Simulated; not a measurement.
# Li19Mg8, Li37Mg16 defect cell: relaxing cell and atoms and relaxing the atoms, part 2 of 4

Aim: for Li19Mg8, Li37Mg16 defect cell, 5 runs in a chain (relaxing cell and atoms and relaxing the atoms).

DFT PBE, scalar-relativistic, plane waves, PAW. Earlier steps stand in the parts before.

## (3) Relaxing the atoms: Li37Mg16 defect cell

It takes the final geometry of step 2: 1 atom is removed.

The input, input.yaml:

```yaml
crystal:
  lattice:
    - [10.3289614028, 0.0, 0.0]
    - [0.0, 10.3289614028, 0.0]
    - [0.0, 0.0, 10.3289614028]
  atoms:
    - { symbol: Li, position: [-0.0013099581, -0.0056605088, -0.0013378509] }
    - { symbol: Li, position: [-0.0045639464, -0.0040407072, 0.3292200501] }
    - { symbol: Li, position: [-0.0009952127, 0.0051609013, 0.6723582986] }
    - { symbol: Li, position: [0.0039217068, 0.3336771487, -0.0046364328] }
    - { symbol: Mg, position: [-0.0065507958, 0.3386072108, 0.3404629536] }
    - { symbol: Mg, position: [0.0038723764, 0.3317966562, 0.6648995562] }
    - { symbol: Mg, position: [0.0119418581, 0.674231767, 0.0016446951] }
    - { symbol: Mg, position: [0.0035730799, 0.6664036609, 0.3324618462] }
    - { symbol: Li, position: [0.0078097778, 0.6633827669, 0.6655110463] }
    - { symbol: Li, position: [0.3321105618, -0.0082444196, -0.0022417139] }
    - { symbol: Li, position: [0.3364753076, -0.0106585635, 0.3330216054] }
    - { symbol: Li, position: [0.3359881675, -0.0002810443, 0.6694431661] }
    - { symbol: Li, position: [0.3341958642, 0.3421594201, -0.0083557285] }
    - { symbol: Li, position: [0.3324479816, 0.3401398927, 0.3345679945] }
    - { symbol: Mg, position: [0.3290196896, 0.3330448419, 0.6764874971] }
    - { symbol: Mg, position: [0.3323964439, 0.6648473698, 0.0009916633] }
    - { symbol: Mg, position: [0.3307390392, 0.6711509288, 0.3272066378] }
    - { symbol: Mg, position: [0.3296521323, 0.6677374388, 0.6721580052] }
    - { symbol: Li, position: [0.6693682579, 0.0006064496, -0.0012179447] }
    - { symbol: Li, position: [0.6679468837, 0.0009748267, 0.3341465727] }
    - { symbol: Li, position: [0.6654549754, 0.0022254992, 0.6675929738] }
    - { symbol: Li, position: [0.6617818265, 0.3285087818, 0.0012534634] }
    - { symbol: Mg, position: [0.6739544958, 0.3264524334, 0.3366556408] }
    - { symbol: Li, position: [0.6668967621, 0.3236940156, 0.6626282843] }
    - { symbol: Li, position: [0.6569551562, 0.6714194326, 0.0033240133] }
    - { symbol: Mg, position: [0.6665975221, 0.6728019111, 0.3320938601] }
    - { symbol: Li, position: [0.6609235608, 0.6742604701, 0.6640097914] }
    - { symbol: Mg, position: [0.1721419828, 0.1653154665, 0.1662803828] }
    - { symbol: Mg, position: [0.171001222, 0.1559874929, 0.492061441] }
    - { symbol: Li, position: [0.1677160007, 0.1625056295, 0.8407785392] }
    - { symbol: Li, position: [0.1641049461, 0.4904922966, 0.1651782378] }
    - { symbol: Li, position: [0.1732588218, 0.4990878025, 0.4992032797] }
    - { symbol: Li, position: [0.1606903962, 0.5003296495, 0.8347011475] }
    - { symbol: Li, position: [0.1672813648, 0.8439627371, 0.1679171845] }
    - { symbol: Li, position: [0.164589052, 0.8410091502, 0.5018585523] }
    - { symbol: Li, position: [0.1665091762, 0.8378584263, 0.8304208069] }
    - { symbol: Mg, position: [0.4910539628, 0.1645653652, 0.1637465555] }
    - { symbol: Li, position: [0.4903449724, 0.1687285981, 0.4945749544] }
    - { symbol: Li, position: [0.4983072704, 0.1643369317, 0.8417488852] }
    - { symbol: Li, position: [0.5039461623, 0.4923567755, 0.1692056992] }
    - { symbol: Mg, position: [0.5018456642, 0.4986443546, 0.5032393262] }
    - { symbol: Li, position: [0.510910065, 0.4997031783, 0.8280327362] }
    - { symbol: Li, position: [0.5007706466, 0.8421569887, 0.1645174414] }
    - { symbol: Li, position: [0.4988734299, 0.8323795878, 0.5020718734] }
    - { symbol: Li, position: [0.5006670309, 0.8356742011, 0.8341349209] }
    - { symbol: Li, position: [0.8376938086, 0.1686723423, 0.1615274748] }
    - { symbol: Li, position: [0.833157222, 0.1711800752, 0.8361287371] }
    - { symbol: Mg, position: [0.8297902262, 0.4991411827, 0.1525380097] }
    - { symbol: Li, position: [0.8260207814, 0.5059375355, 0.5101789887] }
    - { symbol: Mg, position: [0.8265633772, 0.5032042857, 0.8347523254] }
    - { symbol: Li, position: [0.832639263, 0.8314420994, 0.1634477691] }
    - { symbol: Li, position: [0.8368351008, 0.8350277772, 0.5041324903] }
    - { symbol: Li, position: [0.8327710538, 0.8273324392, 0.8308299529] }
scf:
  occupations: { method: methfessel_paxton, width: 0.1 }
output:
  forces: true
  stress: false
  eigenvalues: true
hamiltonian:
  xc: pbe
kpoints:
  mp_grid: { grid: [4, 4, 4] }
relax:
  f_tol: 0.01
  adjacent_minimum: "off"
```

The run is started by

```sh
$ dft run input.yaml --threads 4 --pin off --max-ram 14336MiB --backend cpu --events-out ev --progress --plain --runs-dir out
```

The log of the run (excerpt; [...] marks lines left out):

```text
Warning: RAYON_NUM_THREADS=4 ignored (pool sized by the plan → 4); use --threads N
[...]
Pseudopotentials: kind: paw
Pseudopotential: Li, paw, valence charge 3, recommended cutoff 420 eV (normal), Li.paw
Pseudopotential: Mg, paw, valence charge 10, recommended cutoff 420 eV (normal), Mg.paw
Functional definition: PBE
[...]
Crystal: 53 atoms, lattice volume = 1101.970 Å³
[...]
    - { symbol: Mg, position: [0.8305859816900797, 0.4945007648484888, 0.1555504728667457] }
    - { symbol: Li, position: [0.8251024141693363, 0.511684281312232, 0.5080128058840602] }
    - { symbol: Mg, position: [0.8266683043905492, 0.5009388647212365, 0.8347991640713178] }
    - { symbol: Li, position: [0.8349420864494819, 0.8331713647337783, 0.166757399966517] }
    - { symbol: Li, position: [0.8358037035892041, 0.8231874087884558, 0.504422533367186] }
    - { symbol: Li, position: [0.8341529540888771, 0.8290981238259187, 0.8281515382919046] }
```

Wall time 8.1 min (4 threads of Intel Xeon 6975P-C (Granite Rapids), shared host); peak memory 7.2 GiB.

Relaxation path:

```csv
step,energy from step 1 (eV/cell),largest force component (eV/Å)
1,0.0000,0.1157
2,-0.0802,0.0384
3,-0.0911,0.0205
4,-0.0934,0.0024
```

Step 1 is the start.

## (4) Relaxing the atoms

It takes the final geometry of step 2: 1 atom is removed.

input.yaml, as its differences from that of step 3:

```diff
@@ -25,3 +25,2 @@
     - { symbol: Li, position: [0.6693682579, 0.0006064496, -0.0012179447] }
-    - { symbol: Li, position: [0.6679468837, 0.0009748267, 0.3341465727] }
     - { symbol: Li, position: [0.6654549754, 0.0022254992, 0.6675929738] }
@@ -52,2 +51,3 @@
     - { symbol: Li, position: [0.8376938086, 0.1686723423, 0.1615274748] }
+    - { symbol: Li, position: [0.8399134858, 0.1585690504, 0.5024423436] }
     - { symbol: Li, position: [0.833157222, 0.1711800752, 0.8361287371] }
```

The run is started by

```sh
$ dft run input.yaml --threads 4 --pin off --max-ram 14336MiB --backend cpu --events-out ev --progress --plain --runs-dir out
```

The log of the run (excerpt; [...] marks lines left out):

```text
Warning: RAYON_NUM_THREADS=4 ignored (pool sized by the plan → 4); use --threads N
[...]
Pseudopotentials: kind: paw
Pseudopotential: Li, paw, valence charge 3, recommended cutoff 420 eV (normal), Li.paw
Pseudopotential: Mg, paw, valence charge 10, recommended cutoff 420 eV (normal), Mg.paw
Functional definition: PBE
[...]
Crystal: 53 atoms, lattice volume = 1101.970 Å³
[...]
    - { symbol: Mg, position: [0.8335791886308589, 0.49722932631689487, 0.1486825183261331] }
    - { symbol: Li, position: [0.8278730792440491, 0.5058800645059377, 0.5141441977878428] }
    - { symbol: Mg, position: [0.8281098452834766, 0.5036481891536992, 0.834091189223386] }
    - { symbol: Li, position: [0.8254600117056764, 0.8388704889078443, 0.171688544439193] }
    - { symbol: Li, position: [0.8269701830925495, 0.8410251936436529, 0.4946709438384904] }
    - { symbol: Li, position: [0.8329976116240478, 0.8274439448019902, 0.8306411042684055] }
```

Run time: 7.4 min. Hardware: 4 threads of Intel Xeon 6975P-C (Granite Rapids), shared host; peak memory 7.2 GiB.

The steps of the relaxation:

| step | E - E(step 1) (eV/cell) | largest force component (eV/Å) |
| --- | --- | --- |
| 1 | 0.0000 | 0.1226 |
| 2 | -0.0580 | 0.0299 |
| 3 | -0.0708 | 0.0215 |
| 4 | -0.0743 | 0.0034 |

Step 1 is the start.

[end of part 2 of 4]
